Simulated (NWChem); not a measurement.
# C2H2BrO+ (SMILES [O+]#CCBr): levels of theory compared

Aim: a comparison of 3 runs (HF/STO-3G, HF/3-21G, B3LYP/6-31G*) of C2H2BrO+. 

The calculation is run with NWChem 7.3.0.

## Step 1: The molecule

C2H2BrO+: 6 atoms, total charge +1, spin state singlet. As SMILES, `[O+]#CCBr`. The coordinates come from a GFN2-xTB relaxation.

Bond lengths: O1–C2 1.115 Å, C2–C3 1.388 Å, C3–Br4 2.020 Å, C3–H5 1.100 Å, C3–H6 1.100 Å. Angles: O1–C2–C3 175.4°, C2–C3–Br4 99.8°, C2–C3–H5 114.2°, C2–C3–H6 114.2°, Br4–C3–H5 108.9°, Br4–C3–H6 108.9°, H5–C3–H6 110.0°.

## Step 2: Energy and forces at HF/STO-3G (run 1)

The input, a.nw:

```
start a
title "C2H2BrO hf"
memory total 2200 mb
charge 1
geometry units angstrom noautosym nocenter noautoz
O      0.363340    -1.893970     0.730540
C      0.291830    -0.829660     0.405810
C      0.109520     0.467790    -0.051460
Br    -1.602880     0.227540    -1.096400
H      0.897260     0.820660    -0.733360
H     -0.059070     1.207640     0.744870
end
basis spherical bse
* library STO-3G
end
scf
thresh 1e-08
maxiter 80
print low
end
task scf gradient
```

Started as:

```
$ nwchem a.nw > a.out
```

Output:

```text
[...]
  functions       =    35
[...]
  wavefunction    = RHF
[...]
         Total SCF energy =  -2694.201879394755
      One-electron energy =  -4173.637600725589
      Two-electron energy =   1266.271379729578
 Nuclear repulsion energy =    213.164341601256
        Time for solution =      2.6s
[...]
                         RHF ENERGY GRADIENTS
    atom               coordinates                        gradient
                 x          y          z           x          y          z
   1 O       0.686613  -3.579084   1.380520   -0.006896   0.094962  -0.029295
   2 C       0.551479  -1.567830   0.766870   -0.013196  -0.024535  -0.002159
   3 C       0.206963   0.883995  -0.097245    0.051434  -0.075651   0.053144
   4 Br     -3.029004   0.429988  -2.071896   -0.025951  -0.007641  -0.014790
   5 H       1.695576   1.550823  -1.385849   -0.002686   0.006428  -0.003442
   6 H      -0.111626   2.282109   1.407600   -0.002705   0.006437  -0.003458
 Task  times  cpu:        3.4s     wall:        3.4s
 Total times  cpu:        3.4s     wall:        3.4s
```

It took 4.2 s on 1 thread of Intel Xeon Platinum 8559C (Emerald Rapids), shared host; peak memory 0.098 GiB.

## Step 3: Energy and forces at HF/3-21G (run 2)

The input, run.py:

```python
from ase import Atoms
from ase.calculators.nwchem import NWChem

mol = Atoms(['O', 'C', 'C', 'Br', 'H', 'H'], positions=[
    [0.363340, -1.893970, 0.730540],
    [0.291830, -0.829660, 0.405810],
    [0.109520, 0.467790, -0.051460],
    [-1.602880, 0.227540, -1.096400],
    [0.897260, 0.820660, -0.733360],
    [-0.059070, 1.207640, 0.744870],
])

calc = NWChem(
    label='run',
    theory='scf',
    memory='2200 mb',
    basis='3-21G',
    basispar='spherical bse',
    charge=1,
    scf={'nopen': '0', 'rhf': None, 'thresh': '1e-08', 'maxiter': '80'},
)
mol.calc = calc

forces = mol.get_forces()
print(f"energy = {mol.get_potential_energy():.6f} eV")
print("forces (eV/A):")
for s, f in zip(mol.symbols, forces):
    print(f"{s:2s} {f[0]:10.5f} {f[1]:10.5f} {f[2]:10.5f}")
print("dipole (e A):", mol.get_dipole_moment().round(4))
```

Started as:

```
$ export ASE_NWCHEM_COMMAND="nwchem PREFIX.nwi > PREFIX.nwo"
$ python run.py
```

Output:

```text
energy = -73760.385529 eV
forces (eV/A):
O     0.16630    0.29825    0.02880
C     0.62920   -1.58287    0.82373
C    -0.45807    1.80646   -0.77257
Br   -0.12187    0.45668   -0.19833
H    -0.32216   -0.40227    0.38947
H     0.10660   -0.57618   -0.27115
dipole (e A): [0.0716 0.0009 0.0461]
```

The calculator wrote run.nwi:

```
title "run"

permanent_dir run

scratch_dir run

start run

geometry units angstrom nocenter noautosym noautoz
  O  3.6334000000000000e-01 -1.8939699999999999e+00 7.3053999999999997e-01
  C  2.9182999999999998e-01 -8.2965999999999995e-01 4.0581000000000000e-01
  C  1.0952000000000001e-01 4.6778999999999998e-01 -5.1459999999999999e-02
  Br -1.6028800000000001e+00 2.2753999999999999e-01 -1.0964000000000000e+00
  H  8.9725999999999995e-01 8.2065999999999995e-01 -7.3336000000000001e-01
  H  -5.9069999999999998e-02 1.2076400000000000e+00 7.4487000000000003e-01
end

charge 1

memory 2200 mb

basis spherical bse noprint
   * library 3-21G
end

scf
  nopen 0
  rhf
  thresh 1e-08
  maxiter 80
end

task scf gradient
```

run.nwo, cut to the lines that bear on the results:

```text
[...]
      One-electron energy =  -4184.481772538588
[... 1 line left out ...]
 Nuclear repulsion energy =    213.164341601256
[... 46 lines left out ...]
                       ROHF Final Molecular Orbital Analysis
[... 186 lines left out ...]
                              NWChem Gradients Module
[...]
  wavefunction    =   RHF
                         RHF ENERGY GRADIENTS
    atom               coordinates                        gradient
                 x          y          z           x          y          z
   1 O       0.686613  -3.579084   1.380520   -0.003234  -0.005800  -0.000560
   2 C       0.551479  -1.567830   0.766870   -0.012236   0.030782  -0.016019
   3 C       0.206963   0.883995  -0.097245    0.008908  -0.035130   0.015024
   4 Br     -3.029004   0.429988  -2.071896    0.002370  -0.008881   0.003857
   5 H       1.695576   1.550823  -1.385849    0.006265   0.007823  -0.007574
   6 H      -0.111626   2.282109   1.407600   -0.002073   0.011205   0.005273
[...]
```

It took 5.1 s on 1 thread of Intel Xeon Platinum 8559C (Emerald Rapids), shared host; peak memory 0.099 GiB.

## Step 4: Energy and gradient at B3LYP/6-31G(d) (Cartesian functions) (run 3)

The input, sp.nw:

```
START sp
TITLE "C2H2BrO"
memory 2200 mb
charge 1

GEOMETRY noautosym nocenter noautoz
  O        0.363340      -1.893970       0.730540
  C        0.291830      -0.829660       0.405810
  C        0.109520       0.467790      -0.051460
  Br      -1.602880       0.227540      -1.096400
  H        0.897260       0.820660      -0.733360
  H       -0.059070       1.207640       0.744870
END

BASIS "ao basis" cartesian
  O library 6-31G*
  C library 6-31G*
  Br library 6-31G*
  H library 6-31G*
END

DFT
  xc b3lyp
  mult 1
  grid xfine
  convergence energy 1e-08
  maxiter 100
  mulliken
END

TASK dft gradient
```

Started as:

```
$ nwchem sp.nw > sp.out
```

Output:

```text
[...]
          Wavefunction type:  closed shell.
          No. of atoms     :     6
          No. of electrons :    56
[...]
          Charge           :     1
          Spin multiplicity:     1
[...]
          AO basis - number of functions:    84
[...]
              XC Information
              --------------
                         B3LYP Method XC Potential
                     Hartree-Fock (Exact) Exchange  0.200
                        Slater Exchange Functional  0.800 local
                    Becke 1988 Exchange Functional  0.720 non-local
              Lee-Yang-Parr Correlation Functional  0.810
                  VWN I RPA Correlation Functional  0.190 local
[...]
 d= 0,ls=0.0,diis     1  -2725.6870700160 -2.94D+03  5.86D-02  1.27D+01     2.7
[...]
 d= 0,ls=0.0,diis    13  -2726.1779277478 -8.41D-09  7.88D-07  1.56D-09    27.7
         Total DFT energy =    -2726.177927747793
      One electron energy =    -4197.776707254583
           Coulomb energy =     1369.512439216914
    Exchange-Corr. energy =     -111.078001311380
 Nuclear repulsion energy =      213.164341601256
[...]
      Total Density - Mulliken Population Analysis
     ---------------------------------------------
    Atom       Charge   Shell Charges
 -----------   ------   -------------------------------------------------------
    1 O    8     8.11   1.99  0.95  2.83  1.02  1.31  0.01
    2 C    6     5.34   1.99  0.79  1.88  0.33  0.33  0.02
    3 C    6     6.49   1.99  0.69  2.10  0.70  0.97  0.03
    4 Br  35    34.77   2.00  1.99  6.00  1.93  5.99  1.67  3.71  0.32  1.07  7.02  2.95  0.13
    5 H    1     0.65   0.49  0.16
    6 H    1     0.65   0.49  0.16
[...]
  wavefunction    = closed shell
                         DFT ENERGY GRADIENTS
    atom               coordinates                        gradient
                 x          y          z           x          y          z
   1 O       0.686613  -3.579084   1.380520   -0.005321   0.033291  -0.012142
   2 C       0.551479  -1.567830   0.766870   -0.001260  -0.005435   0.000571
   3 C       0.206963   0.883995  -0.097245    0.015974  -0.034391   0.019389
   4 Br     -3.029004   0.429988  -2.071896   -0.007487  -0.002710  -0.004135
   5 H       1.695576   1.550823  -1.385849   -0.000796   0.004557  -0.002068
   6 H      -0.111626   2.282109   1.407600   -0.001110   0.004687  -0.001615
[...]
```

Run time: 35 s. Hardware: 1 thread of Intel Xeon Platinum 8559C (Emerald Rapids), shared host; peak memory 0.14 GiB.

## Step 5: The series

```tsv
run	level	Cartesian functions	iteration cap	energy (Eh)	largest force (eV/Å)	wall time
1	HF/STO-3G	no	80	-2694.201879	5.440	4.2 s
2	HF/3-21G	no	80	-2710.644194	2.017	5.1 s
3	B3LYP/6-31G* (Cartesian functions)	yes	100	-2726.177928	2.190	35 s
```

## Step 6: Summary of results

| quantity | value |
| --- | --- |
| run 3: total energy | -2726.17793 Eh |
| run 3: HOMO energy | -13.83 eV |
| run 3: LUMO energy | -9.26 eV |
| run 3: HOMO–LUMO gap | 4.57 eV |
| run 3: largest force on an atom | 2.190 eV/Å |

**Reading.** In run 1 the basis is minimal, so the values are rough. All runs together took 44 s, the longest 35 s.
